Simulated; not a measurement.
# SrPrI: from a guess to a relaxed structure

The task: take a trial cell of SrPrI to zero force and stress.

Computed with an electronic-structure code (DFT PBE, scalar-relativistic, plane waves, PAW; 4f electrons in the core of a trivalent norm-conserving potential, unless a step's input says otherwise).

### Step 1. The starting structure

Symmetry: P6_3/mmc, No. 194, hexagonal system. The conventional cell has a = 5.182 Å, b = 5.182 Å, c = 9.483 Å, α = 90.00°, β = 90.00°, γ = 120.00°. Sr (site symmetry -6m2) has 3 I at 2.99 Å in its first shell of neighbours. Pr (site symmetry -3m) has 6 Sr at 3.82 Å and 6 I at 3.82 Å in its first shell of neighbours. Around I (site symmetry -6m2) lie 3 Sr at 2.99 Å and 6 Pr at 3.82 Å.

As a file:

```
CELL_PARAMETERS angstrom
5.18163 0.00000 0.00000
-2.59082 4.48743 0.00000
0.00000 0.00000 9.48317
ATOMIC_POSITIONS crystal
Sr 0.33333 0.66667 0.25000
Sr 0.66667 0.33333 0.75000
Pr 0.00000 0.00000 0.00000
Pr 0.00000 0.00000 0.50000
I 0.33333 0.66667 0.75000
I 0.66667 0.33333 0.25000
```

The cell is invented: species swapped into a database cell of CaCuSb (P6_3/mmc, No. 194), with Pr on the Ca sites, Sr on the Cu sites and I on the Sb sites. Its size is a rough estimate.

### Step 2. The guess as it stands, on a coarse mesh

input.yaml reads:

```yaml
crystal:
  lattice:
    - [5.18163466, 0.0, 0.0]
    - [-2.59081733, 4.48742725, 0.0]
    - [0.0, 0.0, 9.48317076]
  atoms:
    - { symbol: Sr, position: [0.33333333, 0.66666667, 0.25] }
    - { symbol: Sr, position: [0.66666667, 0.33333333, 0.75] }
    - { symbol: Pr, position: [0.0, 0.0, 0.0] }
    - { symbol: Pr, position: [0.0, 0.0, 0.5] }
    - { symbol: I, position: [0.33333333, 0.66666667, 0.75] }
    - { symbol: I, position: [0.66666667, 0.33333333, 0.25] }
basis:
  ecutwfc: 660
kpoints:
  mp_grid: { grid: [6, 6, 2] }
hamiltonian:
  xc: pbe
  pseudopotentials:
    kind: paw
    paw: { Pr: "pseudopotentials/pbe/nc/lanthanide_3plus/Pr.nc.paw" }
scf:
  occupations: { method: gaussian, width: 0.1 }
  lower_state_search: "off"
output:
  forces: true
  stress: true
  eigenvalues: true
```

The run is started by

```console
$ dft run input.yaml --threads 1 --pin off --max-ram 2560MiB --backend cpu --events-out ev --progress --plain --runs-dir out
```

What it wrote (excerpt; [...] marks lines left out):

```text
Warning: RAYON_NUM_THREADS=1 ignored (pool sized by the plan → 1); use --threads N
Pr: read from a norm-conserving record beside PAW files; such a site has no one-centre terms, and under a hybrid no exact exchange with its core (scaled_semilocal), whatever hamiltonian.pseudopotentials.frozen_core_exchange says
[...]
Pseudopotentials: kind: paw
Pseudopotential: Sr, paw, valence charge 10, recommended cutoff 420 eV (normal), Sr.paw
Pseudopotential: Pr, nc, valence charge 11, recommended cutoff 653.07327 eV (normal), <dir>
Pseudopotential: I, paw, valence charge 17, recommended cutoff 420 eV (normal), I.paw
Functional definition: PBE
[...]
Crystal: 6 atoms, lattice volume = 220.505 Å³
[...]
SCF converged after 9 iterations
Free energy (F): -24118.947752 eV
[...]
E sigma→0 (E₀):  -24118.927644 eV
Entropy (-TS):   -0.040215 eV (-6.703 meV/atom)
Fermi energy:    9.556617 eV
[...]
--- Forces (eV/Å), atoms counted from 1 ---
  atom   1  Sr    -0.00000000    -0.00000000     0.00000000
  atom   2  Sr     0.00000000     0.00000000     0.00000000
  atom   3  Pr    -0.00000000     0.00000000     0.00000000
  atom   4  Pr     0.00000000     0.00000000    -0.00000000
  atom   5  I      0.00000000    -0.00000000     0.00000000
  atom   6  I      0.00000000     0.00000000     0.00000000
[...]
--- Stress (GPa, compression-positive) ---
        6.443902      -0.000000       0.000000
        0.000000       6.443902       0.000000
        0.000000       0.000000       0.690333
  P = ⅓ Tr σ = 4.5260 GPa (45.260 kbar)
--- Band table (eV; the first three rows and the last of 14) ---
[...]
```

Wall time 39 s (1 thread of Intel Xeon at 2.50GHz (Skylake/Cascade Lake), shared host); peak memory 0.65 GiB.

From the probe: pressure 4.5 GPa, largest force 0.00 eV/Å, gap on this mesh none (metal). A cheap, loose relaxation comes first.

(Part 1 of 4 ends here.)
